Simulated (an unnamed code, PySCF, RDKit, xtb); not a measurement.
# Which structure has the formula [Si2PF2]−?, part 2 of 2

Task: start from the formula [Si2PF2]− (charge -1), draw up candidate structures, narrow them down in stages, and characterise the one that lies lowest at 600 K.

xtb, the unnamed code and PySCF; isolated molecules.

### Step 12. c139c at CCSD(T)/def2-SVPD

input.yaml reads:

```yaml
crystal:
  periodic: [false, false, false]
  atoms:
    - {symbol: F, position_ang: [0.009370, -0.525189, 3.225604]}
    - {symbol: F, position_ang: [-1.291374, 3.632977, -0.764461]}
    - {symbol: P, position_ang: [-0.138402, 2.023005, 1.555595]}
    - {symbol: Si, position_ang: [-0.883297, -0.014543, 1.862799]}
    - {symbol: Si, position_ang: [-1.533893, 2.065360, -0.133091]}
basis:
  gaussian: {orbitals: def2-SVPD}
total_charge: -1
correlation: {method: ccsd_t, frozen_orbitals: {P: 5, Si: 5, F: 1}}
```

Command:

```console
$ dft run input.yaml --threads 2 --pin off --max-ram 4350MiB --events-out events.jsonl --progress --plain --runs-dir runs
```

The program printed (excerpt; [...] marks lines left out):

```text
Warning: RAYON_NUM_THREADS=2 ignored (pool sized by the plan → 2); use --threads N
Functional definition: HF
  name "HF"
[...]
1117 factors; integrals over basis functions are off by at most 6.3e-4 eV
[...]
mean field -30399.43209008 eV, -1117.1585238353 hartree, gradient 8.2e-7 eV, S^2 0.000000; 0 other end points of the search recorded, 0 dependent functions left out; unrestricted orbitals would lower it
17 core orbitals not correlated: weight in the atoms' cores, before any rotation towards them, 1.000 or more for the frozen orbitals, at most 0.000 for the correlated occupied ones
reference -30399.43209008 eV, -1117.1585238353 hartree; 14, 14 occupied and 87, 87 virtual orbitals, 1117 factors
second order -18.97237742 eV of doubles, -0.00000000 eV of singles
cycle   1  -19.01361757 eV  change   -4.1e-2 eV  update   1.4e-1
[...]
cycle  11  -19.75032837 eV  change    2.8e-5 eV  update   1.5e-5
perturbative correction -0.77365434 eV, -0.0284312725 hartree
Total energy: -30419.95607279 eV, -1117.9127662881 hartree
```

Run time: 12 s. Hardware: 2 threads of Arm Neoverse V2, shared host; peak memory 0.54 GiB.

For c865a, c139c, c191 the log finds that unrestricted Hartree-Fock orbitals lie lower, a sign to watch the closed-shell reference there.

### Step 13. Putting it together

Energies in kcal/mol from c865a; G adds the thermal terms to the CCSD(T)/def2-SVPD + MP2/def2-TZVPPD - MP2/def2-SVPD energy.

```
label                   SMILES     spin  PBE0-D3(BJ)/def2-SVPD  HF/def2-SVPD  MP2/def2-SVPD  CCSD(T)/def2-SVPD + MP2/def2-TZVPPD - MP2/def2-SVPD     G  share at equilibrium     T1
c865a  [F][Si]1([F])[Si][P]1 ‡  singlet                    0.0           0.0            0.0                                                  0.0   0.0               100.0 %  0.019
c139c      [F][Si][P][Si][F] ‡  singlet                   16.3          13.6           17.1                                                 17.8  14.6               < 0.1 %  0.020
 c191      [F][Si][P][Si][F] ‡  singlet                   20.9          16.8           21.8                                                 22.6  16.9               < 0.1 %  0.020
```

‡ marks the bonded skeleton alone, with all bonds drawn single: no Lewis structure was assigned that passes a check against the bond lengths.

Lowest found: c865a, `[F][Si]1([F])[Si][P]1` ‡, a singlet of point group Cs. Bond lengths: F1–Si4 1.671 Å, F2–Si4 1.671 Å, P3–Si4 2.152 Å, P3–Si5 2.240 Å, Si4–Si5 2.261 Å. Angles: F1–Si4–F2 97.1°, F1–Si4–P3 120.3°, F1–Si4–Si5 128.3°, F2–Si4–P3 120.3°, F2–Si4–Si5 128.3°, P3–Si4–Si5 61.0°, Si4–P3–Si5 61.9°, P3–Si5–Si4 57.1°.

```xyz
5

F    -0.2543   -0.3567    1.0794
F     1.4693    0.9686   -0.1631
P    -1.6122    2.0793   -0.7293
Si   -0.0626    1.1866    0.4679
Si   -1.0277    3.1054    1.1745
```

‡ marks the bonded skeleton alone, with all bonds drawn single: no Lewis structure was assigned that passes a check against the bond lengths.

### Step 14. Density, orbitals and dipole (PBE0/def2-TZVPD)

input.yaml reads:

```yaml
crystal:
  periodic: [false, false, false]
  atoms:
    - {symbol: F, position_ang: [-0.254273, -0.356714, 1.079383]}
    - {symbol: F, position_ang: [1.469282, 0.968627, -0.163138]}
    - {symbol: P, position_ang: [-1.612169, 2.079297, -0.729291]}
    - {symbol: Si, position_ang: [-0.062647, 1.186579, 0.467870]}
    - {symbol: Si, position_ang: [-1.027682, 3.105403, 1.174488]}
basis:
  gaussian: {orbitals: def2-TZVPD}
total_charge: -1
output: {forces: true, orbitals: {seedname: orbitals}}
hamiltonian: {xc: pbe0}
```

Command:

```console
$ dft run input.yaml --threads 2 --pin off --max-ram 4350MiB --events-out events.jsonl --progress --plain --runs-dir runs
```

The program printed (excerpt; [...] marks lines left out):

```text
Warning: RAYON_NUM_THREADS=2 ignored (pool sized by the plan → 2); use --threads N
[... 2 set-up lines as earlier in the session ...]
[...]
1278 factors; their error is unknown
[...]
mean field -30470.37332926 eV, -1119.7655662896 hartree, gradient 6.0e-5 eV, S^2 0.000000; 0 other end points of the search recorded, 0 dependent functions left out
[...]
reference -30470.37336694 eV, -1119.7655676740 hartree; 31, 31 occupied and 178, 178 virtual orbitals, 1278 factors
[...]
Atom 0 at    -0.254273    -0.356714     1.079383 Å, force     0.090170     0.935400    -0.351456 eV/Å
Atom 1 at     1.469282     0.968627    -0.163138 Å, force    -0.916961     0.160491     0.374160 eV/Å
Atom 2 at    -1.612169     2.079297    -0.729291 Å, force     0.164255    -0.007799     0.219094 eV/Å
Atom 3 at    -0.062647     1.186579     0.467870 Å, force     0.645559    -0.921044    -0.088368 eV/Å
Atom 4 at    -1.027682     3.105403     1.174488 Å, force     0.016978    -0.167048    -0.153430 eV/Å
Dipole moment:     0.197508    -0.222408     0.036971 e Å
```

It took 7.2 s on 2 threads of Arm Neoverse V2, shared host; peak memory 0.58 GiB.

### Step 15. Frequencies after a tight-binding relaxation (GFN2-xTB)

start.xyz reads:

```xyz
5
c865a
F     -0.254273    -0.356714     1.079383
F      1.469282     0.968627    -0.163138
P     -1.612169     2.079297    -0.729291
Si    -0.062647     1.186579     0.467870
Si    -1.027682     3.105403     1.174488
```

Command:

```console
$ xtb start.xyz --gfn 2 --ohess tight --chrg -1
```

The program printed (excerpt; [...] marks lines left out):

```text
[...]
         ::                     SUMMARY                     ::
         :::::::::::::::::::::::::::::::::::::::::::::::::::::
         :: total energy             -15.701455229477 Eh    ::
         :: gradient norm              0.000137602463 Eh/a0 ::
         :: HOMO-LUMO gap              1.424934785940 eV    ::
         ::.................................................::
         :: SCC energy               -15.743348119745 Eh    ::
         :: -> isotropic ES            0.176329076290 Eh    ::
         :: -> anisotropic ES         -0.033761804118 Eh    ::
         :: -> anisotropic XC         -0.008179168224 Eh    ::
         :: -> dispersion             -0.004929861251 Eh    ::
         :: repulsion energy           0.041892890268 Eh    ::
         :: add. restraining           0.000000000000 Eh    ::
         :: total charge              -1.000000000000 e     ::
         :::::::::::::::::::::::::::::::::::::::::::::::::::::
[...]
          | TOTAL ENERGY              -15.701455229477 Eh   |
          | TOTAL ENTHALPY            -15.686367586892 Eh   |
          | TOTAL FREE ENERGY         -15.725307464734 Eh   |
          | GRADIENT NORM               0.000137635475 Eh/α |
[...]
```

### Step 16. Electronic excitations (TD-CAM-B3LYP/def2-SVPD)

An in-house driver calls PySCF's response routines at TD-CAM-B3LYP/def2-SVPD; it has no typed input.

The program printed:

```text
coarse grid: 7048 points
cycle   1  E = -1119.4962041876  dE =  3.051e-01  |g| = 7.037e-01  |ddm| = 2.840e+00
cycle   2  E = -1119.4261583098  dE =  7.005e-02  |g| = 9.819e-01  |ddm| = 1.582e+00
cycle   3  E = -1119.6004096586  dE = -1.743e-01  |g| = 3.734e-02  |ddm| = 7.370e-01
cycle   4  E = -1119.6009376999  dE = -5.280e-04  |g| = 1.901e-02  |ddm| = 1.346e-01
cycle   5  E = -1119.6010945862  dE = -1.569e-04  |g| = 4.598e-03  |ddm| = 6.390e-02
cycle   6  E = -1119.6011068983  dE = -1.231e-05  |g| = 1.739e-03  |ddm| = 2.141e-02
cycle   7  E = -1119.6011089374  dE = -2.039e-06  |g| = 5.589e-04  |ddm| = 8.455e-03
final grid: 58992 points
cycle   8  E = -1119.7327389730  dE = -3.979e-06  |g| = 1.533e-03  |ddm| = 1.183e-02
cycle   9  E = -1119.7327387567  dE =  2.163e-07  |g| = 1.935e-03  |ddm| = 3.064e-03
cycle  10  E = -1119.7327394650  dE = -7.083e-07  |g| = 1.076e-04  |ddm| = 1.635e-03
cycle  11  E = -1119.7327394702  dE = -5.204e-09  |g| = 4.941e-05  |ddm| = 4.637e-04
cycle  12  E = -1119.7327394716  dE = -1.375e-09  |g| = 2.032e-05  |ddm| = 1.906e-04
cycle  13  E = -1119.7327394718  dE = -2.676e-10  |g| = 8.550e-06  |ddm| = 1.082e-04
converged SCF energy = -1119.7327394718

Static polarisability (au): isotropic 98.486, principal 73.658 103.408 118.392

Singlet excitations
state   eV       nm        f      main configurations
  1   2.1359    580.5   0.00249   H->L 0.99
  2   3.1661    391.6   0.00266   H-1->L 0.98
  3   3.8690    320.5   0.02370   H->L+1 0.72, H-2->L 0.20
  4   4.0248    308.1   0.04449   H-2->L 0.69, H->L+1 0.22
  5   4.5741    271.1   0.02145   H->L+2 0.84, H->L+3 0.09
  6   4.9025    252.9   0.02814   H-2->L+1 0.87
  7   5.0687    244.6   0.00570   H-1->L+1 0.70, H->L+3 0.14
  8   5.1914    238.8   0.05256   H->L+3 0.68, H-1->L+1 0.16

Triplet excitations (Tamm-Dancoff, eV): 1.6047 2.3976 2.4966
```

The roots found:

```
excited state  energy (eV)  strength
            1        2.136    0.0025
            2        3.166    0.0027
            3        3.869    0.0237
            4        4.025    0.0445
            5        4.574    0.0215
            6        4.902    0.0281
            7        5.069    0.0057
            8        5.191    0.0526
```

### Step 17. NMR shieldings (GIAO PBE0/pcSseg-1)

An in-house driver calls PySCF's response routines at GIAO PBE0/pcSseg-1; it has no typed input.

The program printed:

```text
coarse grid: 7048 points
cycle   1  E = -1119.4399295362  dE =  3.704e-01  |g| = 7.462e-01  |ddm| = 2.525e+00
cycle   2  E = -1119.2725510984  dE =  1.674e-01  |g| = 1.191e+00  |ddm| = 1.792e+00
cycle   3  E = -1119.5366752194  dE = -2.641e-01  |g| = 1.322e-01  |ddm| = 1.291e+00
cycle   4  E = -1119.5421951018  dE = -5.520e-03  |g| = 6.795e-02  |ddm| = 3.253e-01
cycle   5  E = -1119.5439509089  dE = -1.756e-03  |g| = 1.945e-02  |ddm| = 1.182e-01
cycle   6  E = -1119.5440624000  dE = -1.115e-04  |g| = 2.757e-03  |ddm| = 2.798e-02
cycle   7  E = -1119.5440641289  dE = -1.729e-06  |g| = 1.523e-03  |ddm| = 6.723e-03
final grid: 58992 points
cycle   8  E = -1119.5821023311  dE = -1.105e-05  |g| = 3.178e-03  |ddm| = 1.251e-02
cycle   9  E = -1119.5820955806  dE =  6.751e-06  |g| = 5.009e-03  |ddm| = 1.308e-02
cycle  10  E = -1119.5821051886  dE = -9.608e-06  |g| = 8.840e-04  |ddm| = 9.508e-03
cycle  11  E = -1119.5821054912  dE = -3.025e-07  |g| = 3.098e-04  |ddm| = 1.675e-03
cycle  12  E = -1119.5821055232  dE = -3.200e-08  |g| = 2.895e-05  |ddm| = 4.486e-04
cycle  13  E = -1119.5821055234  dE = -2.224e-10  |g| = 1.540e-05  |ddm| = 5.452e-05
converged SCF energy = -1119.5821055234

GIAO shielding tensors (ppm)
atom      isotropic    diamagn.    paramagn.     s11        s22        s33       span
  0 F      348.679     474.918    -126.238    192.421    317.826    535.791    343.370
  1 F      348.603     473.673    -125.070    192.411    317.771    535.626    343.215
  2 P     -343.636     969.350   -1312.986  -1173.726   -755.450    898.270   2071.996
  3 Si     266.041     877.412    -611.371    154.139    306.464    337.520    183.381
  4 Si    -237.983     878.648   -1116.631   -917.061   -414.972    618.084   1535.145
```

Isotropic shieldings (absolute, not shifts):

```
atoms  shielding (ppm)
   F1            348.7
   F2            348.6
   P3           -343.6
  Si4            266.0
  Si5           -238.0
```

### Step 18. One electron fewer at the same geometry (PBE0/def2-TZVPD)

input.yaml reads:

```yaml
basis:
  gaussian:
    orbitals: def2-TZVPD
crystal:
  periodic: [false, false, false]
  atoms:
    - symbol: F
      position_ang: [-0.254273, -0.356714, 1.079383]
    - symbol: F
      position_ang: [1.469282, 0.968627, -0.163138]
    - symbol: P
      position_ang: [-1.612169, 2.079297, -0.729291]
    - symbol: Si
      position_ang: [-0.062647, 1.186579, 0.467870]
    - symbol: Si
      position_ang: [-1.027682, 3.105403, 1.174488]
magnetization:
  spin_polarized: true
  initial_magnetization: 1
hamiltonian:
  xc: pbe0
```

Command:

```console
$ dft run input.yaml --threads 2 --pin off --max-ram 4350MiB --events-out events.jsonl --progress --plain --runs-dir runs
```

The program printed (excerpt; [...] marks lines left out):

```text
Warning: RAYON_NUM_THREADS=2 ignored (pool sized by the plan → 2); use --threads N
[... 2 set-up lines as earlier in the session ...]
[...]
1278 factors; their error is unknown
[...]
mean field -30467.48348178 eV, -1119.6593663535 hartree, gradient 3.8e-5 eV, S^2 0.762460; 4 other end points of the search recorded, 0 dependent functions left out
reference -30467.48352155 eV, -1119.6593678147 hartree; 31, 30 occupied and 178, 179 virtual orbitals, 1278 factors
Total energy: -30467.48352155 eV, -1119.6593678147 hartree
```

Run time: 16 s. Hardware: 2 threads of Arm Neoverse V2, shared host; peak memory 0.75 GiB.

Difference from the parent: 2.89 eV.

### Step 19. The triplet at the same geometry (PBE0/def2-TZVPD)

input.yaml reads:

```yaml
crystal:
  periodic: [false, false, false]
  atoms:
    - {symbol: F, position_ang: [-0.254273, -0.356714, 1.079383]}
    - {symbol: F, position_ang: [1.469282, 0.968627, -0.163138]}
    - {symbol: P, position_ang: [-1.612169, 2.079297, -0.729291]}
    - {symbol: Si, position_ang: [-0.062647, 1.186579, 0.467870]}
    - {symbol: Si, position_ang: [-1.027682, 3.105403, 1.174488]}
basis:
  gaussian:
    orbitals: def2-TZVPD
total_charge: -1
magnetization:
  spin_polarized: true
  initial_magnetization: 2
hamiltonian:
  xc: pbe0
```

Command:

```console
$ dft run input.yaml --threads 2 --pin off --max-ram 4350MiB --events-out events.jsonl --progress --plain --runs-dir runs
```

The program printed (excerpt; [...] marks lines left out):

```text
Warning: RAYON_NUM_THREADS=2 ignored (pool sized by the plan → 2); use --threads N
[... 2 set-up lines as earlier in the session ...]
[...]
1278 factors; their error is unknown
[...]
mean field -30468.86858137 eV, -1119.7102678243 hartree, gradient 1.5e-5 eV, S^2 2.016956; 4 other end points of the search recorded, 0 dependent functions left out
reference -30468.86861883 eV, -1119.7102692010 hartree; 32, 30 occupied and 177, 179 virtual orbitals, 1278 factors
Total energy: -30468.86861883 eV, -1119.7102692010 hartree
```

Run time: 18 s. Hardware: 2 threads of Arm Neoverse V2, shared host; peak memory 0.75 GiB.

It lies 1.50 eV above the singlet.

### Step 20. Stability of the closed-shell solution (PBE0/def2-SVP)

calc.py reads:

```python
# F[Si]1(F)[Si-]=P1
from pyscf import gto, dft

molecule = gto.M(
    atom=[
    ('F', (-0.254273, -0.356714, 1.079383)),
    ('F', (1.469282, 0.968627, -0.163138)),
    ('P', (-1.612169, 2.079297, -0.729291)),
    ('Si', (-0.062647, 1.186579, 0.467870)),
    ('Si', (-1.027682, 3.105403, 1.174488)),
],
    spin=0,
    basis='def2-svp',
    verbose=3,
    charge=-1,
    max_memory=3100,
)

myscf = dft.RKS(molecule, xc='pbe0')
myscf = myscf.density_fit(auxbasis='def2-universal-jkfit')
myscf.max_cycle = 100
myscf.grids.level = 3
myscf.kernel()
if not myscf.converged:
    myscf = myscf.newton().run(myscf.mo_coeff, myscf.mo_occ)

etot = myscf.e_tot
print('Final energy', etot)
mo_i, mo_e, stable_i, stable_e = myscf.stability(internal=True, external=True, return_status=True)
print('stable: internal', stable_i, 'external', stable_e)
```

Command:

```console
$ OMP_NUM_THREADS=2 python calc.py
```

The program printed:

```text
converged SCF energy = -1119.17929946329
Final energy -1119.179299463291
<class 'pyscf.df.df_jk.DFRKS'> wavefunction is stable in the internal stability analysis
<class 'pyscf.df.df_jk.DFRKS'> wavefunction is stable in the real -> complex stability analysis
<class 'pyscf.df.df_jk.DFRKS'> wavefunction is stable in the RHF/RKS -> UHF/UKS stability analysis
stable: internal True external True
```

### Step 21. Outcome

This closing draws on all 2 parts.

| quantity | value |
| --- | --- |
| lowest structure found | [F][Si]1([F])[Si][P]1 ‡, singlet, Cs |
| next finalist | [F][Si][P][Si][F] ‡, singlet, 14.6 kcal/mol higher in G |
| share at equilibrium, among the finalists | 100.0 % |
| funnel | 39 starts, 19 minima at GFN2-xTB, 18 screening runs, 1 rescued, 3 relaxed, 3 ranked |
| harmonic wavenumbers, lowest and highest (PBE0-D3(BJ)/def2-SVPD) | 144 and 822 cm⁻¹ |
| rotational constants, same geometry | 0.1267, 0.06041, 0.05755 cm⁻¹ |
| HOMO energy (PBE0/def2-TZVPD) | -1.08 eV |
| LUMO energy (PBE0/def2-TZVPD) | 2.27 eV |
| HOMO–LUMO gap (to an unbound level, set by the basis) (PBE0/def2-TZVPD) | 3.35 eV |
| lowest excitation (TD-CAM-B3LYP/def2-SVPD) | 2.14 eV (f = 0.002) |
| strongest of the states computed, same level | 5.19 eV (f = 0.053) |
| lowest triplet excitation, same level, Tamm-Dancoff | 1.60 eV |
| vertical detachment energy | 2.89 eV |
| vertical triplet less singlet | +1.50 eV |

**Reading.** The search ends on `[F][Si]1([F])[Si][P]1` ‡. Among the finalists first place is clear (14.6 kcal/mol); structures outside the list aren't covered. PBE0-D3(BJ)/def2-SVPD, HF/def2-SVPD and MP2/def2-SVPD already put its bonding pattern lowest among the structures in one piece. In an anion, excitations above the detachment energy lie in the continuum and hang on the basis, so they needn't be bound states. The search is not exhaustive (a finite list of starts, one conformer a finalist), so a lower isomer can't be ruled out.

‡ marks the bonded skeleton alone, with all bonds drawn single: no Lewis structure was assigned that passes a check against the bond lengths.
